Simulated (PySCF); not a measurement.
# C4H5FO2: a tour of settings, part 2 of 2

PySCF 2.14.0. Atoms count from 0. Earlier steps stand in the parts before.

## (5) Indirect couplings: PBE0/6-31G

Job settings and geometry (Å):

```
{"job": {"kind": "j", "xc": "PBE0", "basis": "6-31G", "scf": {"guess": "sap", "aux": "def2-qzvpp-jkfit"}}, "charge": 0, "multiplicity": 1}
O      1.092560     2.049745    -0.339282
C      0.623945     0.974806    -0.117342
C      1.317746    -0.370012    -0.172558
O      0.423159    -1.317370     0.363081
C     -0.892723    -0.862176     0.124813
C     -0.834282     0.661013     0.263752
F     -1.723947     1.292497    -0.563056
H      2.243827    -0.389160     0.404498
H      1.553515    -0.591191    -1.225810
H     -1.545836    -1.349347     0.847838
H     -1.220545    -1.111435    -0.895369
H     -1.036221     1.011944     1.283408
```

Method: PBE0/6-31G indirect spin-spin coupling, non-relativistic, gas phase.

The program printed:

```text
final grid: 105712 points
cycle   1  E = -399.6302100161  dE =  2.317e+00  |g| = 4.524e+00  |ddm| = 1.037e+01
cycle   2  E = -370.5981458547  dE =  2.903e+01  |g| = 8.598e+00  |ddm| = 1.419e+01
cycle   3  E = -401.7717752673  dE = -3.117e+01  |g| = 3.237e+00  |ddm| = 1.142e+01
cycle   4  E = -404.5182973998  dE = -2.747e+00  |g| = 1.654e+00  |ddm| = 4.636e+00
cycle   5  E = -405.0607265755  dE = -5.424e-01  |g| = 6.047e-01  |ddm| = 1.925e+00
cycle   6  E = -405.1111621247  dE = -5.044e-02  |g| = 2.403e-01  |ddm| = 7.584e-01
cycle   7  E = -405.1205371949  dE = -9.375e-03  |g| = 7.588e-02  |ddm| = 2.916e-01
cycle   8  E = -405.1216021449  dE = -1.065e-03  |g| = 1.848e-02  |ddm| = 8.540e-02
cycle   9  E = -405.1216646723  dE = -6.253e-05  |g| = 3.497e-03  |ddm| = 1.490e-02
cycle  10  E = -405.1216668543  dE = -2.182e-06  |g| = 1.844e-03  |ddm| = 3.940e-03
cycle  11  E = -405.1216675891  dE = -7.348e-07  |g| = 2.964e-04  |ddm| = 2.402e-03
cycle  12  E = -405.1216676079  dE = -1.878e-08  |g| = 7.243e-05  |ddm| = 4.070e-04
cycle  13  E = -405.1216676086  dE = -7.130e-10  |g| = 5.165e-05  |ddm| = 1.417e-04
cycle  14  E = -405.1216676092  dE = -6.271e-10  |g| = 2.359e-06  |ddm| = 4.689e-05
converged SCF energy = -405.1216676092

Indirect spin-spin couplings (Hz)
  i      j    bonds     total        FC       PSO       DSO        SD
  0 O    1 C    1     23.270     4.010    19.399    -0.139         -
  0 O    2 C    2      0.489    -1.805     2.274     0.021         -
  0 O    4 C    3     -0.464    -0.633     0.120     0.050         -
  0 O    5 C    2     -0.651    -1.499     0.838     0.009         -
  0 O    6 F    3      9.538    -1.187     9.513     0.026     1.186
  0 O    7 H    3     -2.046    -2.542     0.425     0.071         -
  0 O    8 H    3     -3.121    -3.547     0.340     0.087         -
  0 O    9 H    4      0.318    -0.106     0.184     0.240         -
  0 O   10 H    4      0.300     0.074     0.054     0.172         -
  0 O   11 H    3     -2.080    -2.288     0.120     0.088         -
  1 C    2 C    1     51.101    52.648    -1.880     0.334         -
  1 C    3 O    2      0.095    -0.217     0.350    -0.038         -
  1 C    4 C    2      5.067     5.104    -0.127     0.091         -
  1 C    5 C    1     57.302    58.141    -1.213     0.373         -
  1 C    6 F    2     11.412    19.230    -7.847     0.190    -0.161
  1 C    7 H    2     -6.369    -6.288    -0.161     0.080         -
  1 C    8 H    2     -5.145    -5.190    -0.142     0.187         -
  1 C    9 H    3      6.694     6.951     0.066    -0.324         -
  1 C   10 H    3      0.990     0.974    -0.020     0.036         -
  1 C   11 H    2     -4.351    -4.529    -0.030     0.207         -
  2 C    3 O    1     21.572    22.175    -0.443    -0.161         -
  2 C    4 C    2     -2.919    -2.739    -0.193     0.013         -
  2 C    5 C    2     18.711    18.882    -0.239     0.069         -
  2 C    6 F    3      2.396     3.216    -0.384    -0.213    -0.222
  2 C    7 H    1    168.989   167.546     0.310     1.133         -
  2 C    8 H    1    162.490   160.963     0.360     1.167         -
  2 C    9 H    3      5.804     6.191     0.179    -0.565         -
  2 C   10 H    3      0.080     0.121     0.039    -0.081         -
  2 C   11 H    3     -0.009     0.133     0.076    -0.218         -
  3 O    4 C    1     21.617    22.481    -0.703    -0.161         -
  3 O    5 C    2      0.143    -0.265     0.443    -0.035         -
  3 O    6 F    3      9.141     6.497     3.492     0.156    -1.005
  3 O    7 H    2    -12.471   -11.904    -0.607     0.040         -
  3 O    8 H    2     -5.958    -5.485    -0.535     0.062         -
  3 O    9 H    2    -13.208   -12.529    -0.703     0.025         -
  3 O   10 H    2     -4.598    -4.099    -0.550     0.051         -
  3 O   11 H    3     -0.026    -0.086    -0.002     0.062         -
  4 C    5 C    1     54.334    54.817    -0.803     0.319         -
  4 C    6 F    2     25.647    26.859    -2.060     0.090     0.758
  4 C    7 H    3      8.068     8.434     0.177    -0.542         -
  4 C    8 H    3     -0.137    -0.034     0.041    -0.145         -
  4 C    9 H    1    168.754   167.403     0.220     1.132         -
  4 C   10 H    1    163.837   162.426     0.206     1.205         -
  4 C   11 H    2     -0.723    -0.680    -0.046     0.002         -
  5 C    6 F    1   -257.805  -305.136    27.490     1.190    18.651
  5 C    7 H    3      1.130     1.272     0.134    -0.275         -
  5 C    8 H    3     -0.038     0.056     0.071    -0.164         -
  5 C    9 H    2     -2.636    -2.584    -0.082     0.030         -
  5 C   10 H    2     -5.169    -5.267    -0.023     0.121         -
  5 C   11 H    1    177.849   176.544    -0.118     1.424         -
  6 F    7 H    4     -1.549    -0.838     0.807    -1.525     0.007
  6 F    8 H    4     -0.397    -0.215     0.843    -0.617    -0.408
  6 F    9 H    3      1.961     1.657     1.251    -0.778    -0.168
  6 F   10 H    3     11.645    11.272     0.455     0.676    -0.757
  6 F   11 H    2     59.784    54.047     9.899    -0.470    -3.692
  7 H    8 H    2    -25.976   -25.172     0.977    -1.781         -
  7 H    9 H    4     -1.770    -0.494     0.667    -1.943         -
  7 H   10 H    4     -2.501    -1.172     0.790    -2.120         -
  7 H   11 H    4      0.852     1.405     0.365    -0.918         -
  8 H    9 H    4     -2.630    -1.291     0.764    -2.103         -
  8 H   10 H    4     -0.405    -0.720    -0.263     0.579         -
  8 H   11 H    4     -2.642    -1.446     0.827    -2.022         -
  9 H   10 H    2    -16.936   -16.040     0.884    -1.780         -
  9 H   11 H    3      9.439     9.122    -0.100     0.416         -
 10 H   11 H    3      8.138     9.599     0.941    -2.403         -
```

It took 3.5 s on 1 thread of AMD EPYC 9R45, shared host; peak memory 0.48 GiB.

This basis has no tight s functions, so the Fermi-contact terms are rough.

Couplings of 1 Hz or more, nine at most for each number of bonds (isotopes 13C, 19F, 1H, 17O):

| pair | bonds | J (Hz) | Fermi contact (Hz) | dihedral (°) |
| --- | --- | --- | --- | --- |
| C5–F6 | 1 | -257.8 | -305.1 | – |
| C5–H11 | 1 | 177.8 | 176.5 | – |
| C2–H7 | 1 | 169.0 | 167.5 | – |
| C4–H9 | 1 | 168.8 | 167.4 | – |
| C4–H10 | 1 | 163.8 | 162.4 | – |
| C2–H8 | 1 | 162.5 | 161.0 | – |
| C1–C5 | 1 | 57.3 | 58.1 | – |
| C4–C5 | 1 | 54.3 | 54.8 | – |
| C1–C2 | 1 | 51.1 | 52.6 | – |
| F6–H11 | 2 | 59.8 | 54.0 | – |
| H7–H8 | 2 | -26.0 | -25.2 | – |
| C4–F6 | 2 | 25.6 | 26.9 | – |
| C2–C5 | 2 | 18.7 | 18.9 | – |
| H9–H10 | 2 | -16.9 | -16.0 | – |
| O3–H9 | 2 | -13.2 | -12.5 | – |
| O3–H7 | 2 | -12.5 | -11.9 | – |
| C1–F6 | 2 | 11.4 | 19.2 | – |
| C1–H7 | 2 | -6.4 | -6.3 | – |
| F6–H10 | 3 | 11.6 | 11.3 | 28 |
| O0–F6 | 3 | 9.5 | -1.2 | 48 |
| H9–H11 | 3 | 9.4 | 9.1 | 27 |
| O3–F6 | 3 | 9.1 | 6.5 | 148 |
| H10–H11 | 3 | 8.1 | 9.6 | 150 |
| C4–H7 | 3 | 8.1 | 8.4 | 151 |
| C1–H9 | 3 | 6.7 | 7.0 | 146 |
| C2–H9 | 3 | 5.8 | 6.2 | -158 |
| O0–H8 | 3 | -3.1 | -3.5 | -69 |
| H8–H11 | 4 | -2.6 | -1.4 | – |
| H8–H9 | 4 | -2.6 | -1.3 | – |
| H7–H10 | 4 | -2.5 | -1.2 | – |
| H7–H9 | 4 | -1.8 | -0.5 | – |
| F6–H7 | 4 | -1.5 | -0.8 | – |

The spin-dipole term was solved for some atoms only; pairs without it lack that part.

The response was solved for the nuclei of C, F, H alone, so couplings that need other nuclei can be missing.

Quadrupole couplings from the field gradients of the same density:

| atom | isotope | eQq/h (MHz) | η |
| --- | --- | --- | --- |
| O3 | 17O | 12.2 | 0.87 |
| O0 | 17O | 12.0 | 0.40 |

Shifts (PBE0/pcSseg-1, scaled to CDCl3) and these couplings together give the proton spectrum at 400 MHz below.

1H NMR δ 4.92 (m, 1H), 4.65 (m, 1H), 4.06 (m, 1H), 4.01 (m, 1H), 3.99 (m, 1H).

## (6) Shielding tensors: revPBE/pcSseg-1

Same as in step 5 but for these lines:

```diff
@@ -1,4 +1,4 @@
-{"job": {"kind": "j", "xc": "PBE0", "basis": "6-31G", "scf": {"guess": "sap", "aux": "def2-qzvpp-jkfit"}}, "charge": 0, "multiplicity": 1}
+{"job": {"kind": "nmr", "xc": "revPBE", "basis": "pcSseg-1", "pop": false, "scf": {"max_cycle": 80}}, "charge": 0, "multiplicity": 1}
 O      1.092560     2.049745    -0.339282
-C      0.623945     0.974806    -0.117342
+C      0.858252     1.512276    -0.228312
 C      1.317746    -0.370012    -0.172558
```

With the program's defaults for keys left out, this is: GIAO revPBE/pcSseg-1 NMR shielding, non-relativistic, gas phase.

The program printed:

```text
final grid: 105712 points
cycle   1  E = -402.0380500229  dE =  3.813e+00  |g| = 1.765e+00  |ddm| = 3.572e+00
cycle   2  E = -401.6268376649  dE =  4.112e-01  |g| = 2.222e+00  |ddm| = 2.818e+00
cycle   3  E = -402.3631435970  dE = -7.363e-01  |g| = 6.070e-01  |ddm| = 2.618e+00
cycle   4  E = -402.4006522936  dE = -3.751e-02  |g| = 4.220e-01  |ddm| = 1.686e+00
cycle   5  E = -402.4455457084  dE = -4.489e-02  |g| = 1.876e-01  |ddm| = 1.113e+00
cycle   6  E = -402.4545437013  dE = -8.998e-03  |g| = 3.884e-02  |ddm| = 3.541e-01
cycle   7  E = -402.4548606082  dE = -3.169e-04  |g| = 2.045e-02  |ddm| = 7.529e-02
cycle   8  E = -402.4549541131  dE = -9.350e-05  |g| = 4.589e-03  |ddm| = 2.363e-02
cycle   9  E = -402.4549577066  dE = -3.593e-06  |g| = 1.967e-03  |ddm| = 5.088e-03
cycle  10  E = -402.4549582856  dE = -5.791e-07  |g| = 3.534e-04  |ddm| = 1.466e-03
cycle  11  E = -402.4549583076  dE = -2.196e-08  |g| = 1.100e-04  |ddm| = 4.045e-04
cycle  12  E = -402.4549583100  dE = -2.439e-09  |g| = 1.663e-05  |ddm| = 1.237e-04
cycle  13  E = -402.4549583101  dE = -4.150e-11  |g| = 7.358e-06  |ddm| = 2.213e-05
converged SCF energy = -402.4549583101

GIAO shielding tensors (ppm)
atom      isotropic    diamagn.    paramagn.     s11        s22        s33       span
  0 O       85.334     392.459    -307.125    -72.503     46.840    281.664    354.167
  1 C       42.901     286.263    -243.361    -84.292    -81.939    294.935    379.227
  2 C      124.027     246.312    -122.285    101.575    119.563    150.943     49.367
  3 O      318.260     391.149     -72.889    179.902    352.135    422.744    242.843
  4 C      121.676     242.835    -121.159     85.293    133.521    146.215     60.922
  5 C       82.160     247.585    -165.425     34.504     65.532    146.443    111.939
  6 F      431.640     471.352     -39.712    367.044    399.289    528.589    161.545
  7 H       29.687      29.515       0.171     26.585     28.520     33.954      7.369
  8 H       30.423      29.028       1.396     26.400     27.638     37.231     10.831
  9 H       27.611      27.822      -0.211     24.658     27.051     31.124      6.466
 10 H       28.415      28.256       0.159     24.337     27.385     33.524      9.187
 11 H       27.268      30.274      -3.006     24.935     26.622     30.248      5.313
```

Run time: 10 s. Hardware: 1 thread of AMD EPYC 9R45, shared host; peak memory 0.63 GiB.

The run ended normally, but its values are not to be used for the molecule: one atom of the first bond was moved so that the bond is 0.5 times as long. Its HOMO lies at -3.17 eV, against -7.52 eV in step 2 (PBE0/pcSseg-1), a different level, so the two don't compare directly.

## (7) Summary of results

What follows sums up all 2 parts.

| quantity | value |
| --- | --- |
| 13C shifts against TMS (PBE0/pcSseg-1) | 217.2, 91.4, 74.1, 73.9 ppm |
| 1H shifts against TMS (PBE0/pcSseg-1) | 5.10, 4.82, 4.19, 4.15, 4.12 ppm |
| 17O shifts against H2O (PBE0/pcSseg-1) | 669.0, 12.5 ppm |
| 19F shifts against CFCl3 (PBE0/pcSseg-1) | -231.9 ppm |
| lowest singlet (PBE0/def2-SVPD) | 3.95 eV (314 nm), f = 0.000 |
| brightest single state of those computed | state 5, 7.42 eV, f = 0.026 |
| lowest triplet | 3.38 eV |
| largest coupling of the table (PBE0/6-31G) | 1J(C,F) C5–F6, -257.8 Hz |
| property runs in this session | 5, of which 0 failed and 2 gave unsound results |

In words: Single values in the summary come from the first run of each kind that ended normally (PBE0/pcSseg-1; PBE0/def2-SVPD; PBE0/6-31G), which need not be the best level. C1 (ketone carbonyl carbon) lies farthest downfield among carbon, at 217.2 ppm; the double bond to the heteroatom, with no lone-pair donor beside it, deshields it most. The most deshielded hydrogen is H11 (hydrogen on an sp3 CH bonded to F, α to a carbonyl), at 5.10 ppm: its carbon carries F, hence the downfield position. At PBE0/pcSseg-1: The widest tensor belongs to O0: span 1386 ppm, with a paramagnetic part of -729 ppm. The first singlet state (HOMO→LUMO 0.94) lies at 3.95 eV and is dark; of the 6 states computed, the strongest absorption comes from state 5 at 7.42 eV. The lowest triplet lies 0.56 eV below the lowest singlet (triplets in Tamm-Dancoff, singlets in full TDDFT). Of the pairs tabulated at PBE0/6-31G, C5–F6 couples most strongly (-257.8 Hz; Fermi contact -305.1 Hz). Couplings across rotatable bonds belong to this one conformer; where others are populated, the observed values are averages. Couplings from bases without tight functions are rough.
